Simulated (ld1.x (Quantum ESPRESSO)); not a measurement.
# An ultrasoft potential for Cm, from input to tests

Task: generate the file, and judge it by its errors in other configurations, its logarithmic derivatives, its ghosts and its cutoff.

Method: ld1.x (Quantum ESPRESSO) 7.5, PBE, scalar-relativistic.

## 1. The atom and the settings

Typed settings, in words:

```json
{
  "element": "curium (Cm, Z = 96)",
  "type": "ultrasoft",
  "frozen core": "[Xe] 4f14 5d10",
  "valence charge": "18",
  "reference configuration": "5f7 6s2 6p6 6d1 7s1.5 7p0.5",
  "partial waves": "6s (bound): rcut 1.70, rcutus 1.90 bohr; 7s (bound): rcut 1.70, rcutus 1.90 bohr; 6p (bound): rcut 2.20, rcutus 2.35 bohr; 7p (bound): rcut 2.20, rcutus 2.35 bohr; 6d (bound): rcut 3.00, rcutus 3.80 bohr; 6d channel at -0.07 Ry: rcut 3.00, rcutus 3.80 bohr; 5f (bound): rcut 1.00, rcutus 1.30 bohr; 5f channel at -0.1 Ry: rcut 1.00, rcutus 1.30 bohr",
  "local potential": "all-electron potential smoothed inside 3.10 bohr (lloc = -1)",
  "core correction": "not asked for",
  "augmentation charge": "PSQ, radius 1.00 bohr"
}
```

The nodes and maxima of the atom's own shells, from an earlier all-electron run, set the scale for the radii.

All-electron outer shells of the reference configuration (PBE, scalar-relativistic, ld1.x):

```csv
shell,level (eV),outermost node (bohr),outermost maximum (bohr)
5p,-248.30,0.38,0.65
5d,-121.85,0.40,0.73
6s,-56.87,0.72,1.23
6p,-26.76,0.82,1.49
5f,-7.60,0.40,0.91
7s,-5.03,1.60,3.23
6d,-2.62,0.98,2.22
7p,-1.48,2.05,4.70
```

## 2. The generation run

File Cm.in:

```
 &input
   title='Cm', zed=96., rel=1, dft='PBE', iswitch=3,
   config='[Rn] 5f7 6d1 7s1.5 7p0.5',
   nld=4, rlderiv=4.10, eminld=-6.0, emaxld=5.0, deld=0.02
 /
 &inputp
   pseudotype=3, tm=.true., lloc=-1, rcloc=3.10,
   nlcc=.false.,
   which_augfun='PSQ', rmatch_augfun=1.00,
   file_pseudopw='Cm.UPF', file_wfcaegen='ae.wfc', file_wfcncgen='nc.wfc', file_beta='beta', file_chi='chi', file_wfcusgen='us.wfc'
 /
8
6S  1  0   2.00   0.00  1.70  1.90  0.0
7S  2  0   1.50   0.00  1.70  1.90  0.0
6P  2  1   6.00   0.00  2.20  2.35  0.0
7P  3  1   0.50   0.00  2.20  2.35  0.0
6D  3  2   1.00   0.00  3.00  3.80  0.0
6D  3  2   0.00  -0.07  3.00  3.80  0.0
5F  4  3   7.00   0.00  1.00  1.30  0.0
5F  4  3   0.00  -0.10  1.00  1.30  0.0
 &test
   configts(1)='5f7 6s2 6p6 6d1 7s1.5 7p0.5'
 /
```

Launch:

```console
$ ld1.x < Cm.in > Cm.out
```

Output in Cm.out (without the banner and most projector matrices):

```text
     Program LD1 v.7.5
     --------------------------- All-electron run ----------------------------

     Cm
     scalar relativistic calculation

     atomic number is 96.00
     dft =PBE   lsd =0 sic =0 latt =0  beta=0.20 tr2=1.0E-14
     Exchange-correlation= PBE
                           (   1   4   3   4   0   0   0)
     mesh =1295 r(mesh) = 100.54967 a.u. xmin = -7.00 dx = 0.01250
     1 Ry =  13.60569312 eV, c = 137.03599908

     n l     nl                  e(Ry)          e(Ha)          e(eV)
     1 0     1S 1( 2.00)     -9480.3448     -4740.1724   -128986.6620
     2 0     2S 1( 2.00)     -1802.2508      -901.1254    -24520.8710
     2 1     2P 1( 6.00)     -1471.8327      -735.9163    -20025.3037
     3 0     3S 1( 2.00)      -461.4972      -230.7486     -6278.9887
     3 1     3P 1( 6.00)      -370.7940      -185.3970     -5044.9091
     4 0     4S 1( 2.00)      -120.7692       -60.3846     -1643.1487
     4 1     4P 1( 6.00)       -91.2227       -45.6113     -1241.1479
     3 2     3D 1(10.00)      -297.7245      -148.8623     -4050.7484
     5 0     5S 1( 2.00)       -27.5713       -13.7857      -375.1273
     5 1     5P 1( 6.00)       -18.2495        -9.1247      -248.2965
     4 2     4D 1(10.00)       -63.4320       -31.7160      -863.0364
     6 0     6S 1( 2.00)        -4.1798        -2.0899       -56.8691
     5 2     5D 1(10.00)        -8.9557        -4.4778      -121.8485
     4 3     4F 1(14.00)       -34.6265       -17.3132      -471.1174
     6 1     6P 1( 6.00)        -1.9668        -0.9834       -26.7600
     5 3     5F 1( 7.00)        -0.5589        -0.2795        -7.6049
     6 2     6D 1( 1.00)        -0.1928        -0.0964        -2.6231
     7 0     7S 1( 1.50)        -0.3699        -0.1850        -5.0329
     7 1     7P 1( 0.50)        -0.1089        -0.0544        -1.4810

     final scf error:  3.8E-15 reached in  32 iterations

     Etot =  -62451.189727 Ry,  -31225.594864 Ha, -849691.722595 eV

     Ekin =   75031.668403 Ry,   37515.834202 Ha, 1020857.854801 eV
     Encl = -159521.321106 Ry,  -79760.660553 Ha,-2170398.141547 eV
     Eh   =   23058.407742 Ry,   11529.203871 Ha,  313725.619647 eV
     Exc  =   -1019.944767 Ry,    -509.972383 Ha,  -13877.055496 eV

     normalization and overlap integrals

     s(1S/1S) =  1.000000  <r> =   0.0128  <r2> =    0.0002  r(max) =   0.0075
     s(2S/2S) =  1.000000  <r> =   0.0536  <r2> =    0.0034  r(max) =   0.0450
     s(2P/2P) =  1.000000  <r> =   0.0506  <r2> =    0.0031  r(max) =   0.0392
     s(3S/3S) =  1.000000  <r> =   0.1385  <r2> =    0.0220  r(max) =   0.1285
     s(3P/3P) =  1.000000  <r> =   0.1439  <r2> =    0.0240  r(max) =   0.1318
     s(4S/4S) =  1.000000  <r> =   0.2986  <r2> =    0.1006  r(max) =   0.2860
     s(4P/4P) =  1.000000  <r> =   0.3237  <r2> =    0.1189  r(max) =   0.3082
     s(3D/3D) =  1.000000  <r> =   0.1312  <r2> =    0.0201  r(max) =   0.1079
     s(5S/5S) =  1.000000  <r> =   0.6128  <r2> =    0.4196  r(max) =   0.5831
     s(5P/5P) =  1.000000  <r> =   0.6923  <r2> =    0.5377  r(max) =   0.6526
     s(4D/4D) =  1.000000  <r> =   0.3351  <r2> =    0.1291  r(max) =   0.3082
     s(6S/6S) =  1.000000  <r> =   1.3433  <r2> =    2.0160  r(max) =   1.2345
     s(5D/5D) =  1.000000  <r> =   0.8043  <r2> =    0.7343  r(max) =   0.7303
     s(4F/4F) =  1.000000  <r> =   0.3275  <r2> =    0.1250  r(max) =   0.2653
     s(6P/6P) =  1.000000  <r> =   1.6801  <r2> =    3.1816  r(max) =   1.4891
     s(5F/5F) =  1.000000  <r> =   1.2284  <r2> =    1.8649  r(max) =   0.9145
     s(6D/6D) =  1.000000  <r> =   3.1048  <r2> =   11.7224  r(max) =   2.2214
     s(7S/7S) =  1.000000  <r> =   3.7772  <r2> =   16.1675  r(max) =   3.2322
     s(7P/7P) =  1.000000  <r> =   5.8213  <r2> =   39.0896  r(max) =   4.7028

     ------------------------ End of All-electron run ------------------------

     --------------------- Generating US pseudopotential ---------------------

      Generating local potential from pseudized AE potential:
      Matching radius rcloc =   3.1000

      Local pseudo, rcloc= 3.113 Estimated cut-off energy=     2.54 Ry
      Wfc-us  6S rcutus= 1.888  Estimated cut-off energy=    15.09 Ry
      Wfc-us  7S rcutus= 1.888  Estimated cut-off energy=    28.71 Ry
      Wfc-us  6P rcutus= 2.365  Estimated cut-off energy=    15.06 Ry
      Wfc-us  7P rcutus= 2.365  Estimated cut-off energy=    26.46 Ry
      Wfc-us  6D rcutus= 3.802  Estimated cut-off energy=     8.03 Ry
      Wfc-us  6D rcutus= 3.802  Estimated cut-off energy=     8.79 Ry
      Wfc-us  5F rcutus= 1.298  Estimated cut-off energy=    93.07 Ry
      Wfc-us  5F rcutus= 1.298  Estimated cut-off energy=    94.78 Ry

     Q pseudized with Bessel functions
     Expected ecutrho=     570.3127 due to l1=  3   l2=  3

     ------------------- End of pseudopotential generation -------------------

     [... the all-electron block is printed once more ...]


     Computing logarithmic derivative in   4.12440
     Computing logarithmic derivative in   4.12440
     Computing the partial wave expansion
     R is outside the sphere for l=    0 j= 0.00
     R is outside the sphere for l=    0 j= 0.00
     R is outside the sphere for l=    1 j= 0.00
     R is outside the sphere for l=    1 j= 0.00
     R is outside the sphere for l=    2 j= 0.00
     R is outside the sphere for l=    2 j= 0.00
     R is outside the sphere for l=    3 j= 0.00
     R is outside the sphere for l=    3 j= 0.00

     ---------------------- Testing the pseudopotential ----------------------

     Cm
     scalar relativistic calculation

     atomic number is 96.00   valence charge is 18.00
     dft =PBE   lsd =0 sic =0 latt =0  beta=0.20 tr2=1.0E-14
     mesh =1295 r(mesh) = 100.54967 xmin = -7.00 dx = 0.01250

     n l     nl             e AE (Ry)        e PS (Ry)    De AE-PS (Ry)
     4 3     5F   1( 7.00)       -0.55895       -0.55891       -0.00004
     1 0     6S   1( 2.00)       -4.17980       -4.17978       -0.00002
     2 1     6P   1( 6.00)       -1.96682       -1.96680       -0.00002
     3 2     6D   1( 1.00)       -0.19279       -0.19278       -0.00001
     2 0     7S   1( 1.50)       -0.36991       -0.36991       -0.00000
     3 1     7P   1( 0.50)       -0.10885       -0.10885       -0.00000

     eps = 7.8E-15  iter = 14

     Etot =  -62451.189727 Ry,  -31225.594864 Ha, -849691.722595 eV
     Etotps =  -191.192630 Ry,     -95.596315 Ha,   -2601.308244 eV

     Ekin =     101.750118 Ry,      50.875059 Ha,    1384.380880 eV
     Encl =    -372.123225 Ry,    -186.061612 Ha,   -5062.994397 eV
     Ehrt =     172.238025 Ry,      86.119012 Ha,    2343.417708 eV
     Ecxc =     -19.559577 Ry,      -9.779788 Ha,    -266.121596 eV
     Epseu=     -73.497971 Ry,     -36.748986 Ha,    -999.990840 eV

     ---------------------- End of pseudopotential test ----------------------
```

Run time: 4.4 s. Hardware: 1 thread, shared host. (Generation and the later configuration tests together.)

All-electron and pseudo partial waves u(r) = r·R(r), from the program's wave files:

```tsv
r (bohr)	7p AE	7p PS	6d AE	6d PS
0.190	-0.0417	-0.0223	0.1081	0.0009
0.380	0.0172	-0.0821	0.0113	0.0067
0.570	0.1132	-0.1602	-0.2454	0.0219
0.760	0.0274	-0.2328	-0.2144	0.0493
0.950	-0.0938	-0.2790	-0.0310	0.0900
1.140	-0.1699	-0.2877	0.1713	0.1432
1.330	-0.1902	-0.2594	0.3385	0.2062
1.520	-0.1676	-0.2034	0.4590	0.2748
1.710	-0.1182	-0.1328	0.5373	0.3439
1.900	-0.0549	-0.0587	0.5823	0.4084
2.090	0.0133	0.0130	0.6027	0.4634
2.280	0.0809	0.0809	0.6059	0.5055
2.470	0.1445	0.1445	0.5972	0.5326
2.660	0.2025	0.2025	0.5809	0.5446
2.850	0.2542	0.2542	0.5597	0.5427
3.040	0.2993	0.2993	0.5357	0.5297
3.230	0.3380	0.3380	0.5100	0.5089
3.420	0.3705	0.3705	0.4837	0.4839
3.610	0.3972	0.3972	0.4572	0.4573
3.800	0.4186	0.4186	0.4310	0.4310
3.990	0.4350	0.4350	0.4053	0.4053
4.180	0.4468	0.4468	0.3802	0.3802
4.370	0.4546	0.4546	0.3560	0.3560
4.560	0.4588	0.4588	0.3327	0.3327
4.750	0.4598	0.4598	0.3104	0.3104
4.940	0.4581	0.4581	0.2892	0.2892
```

(Continued in part 2 of 2.)
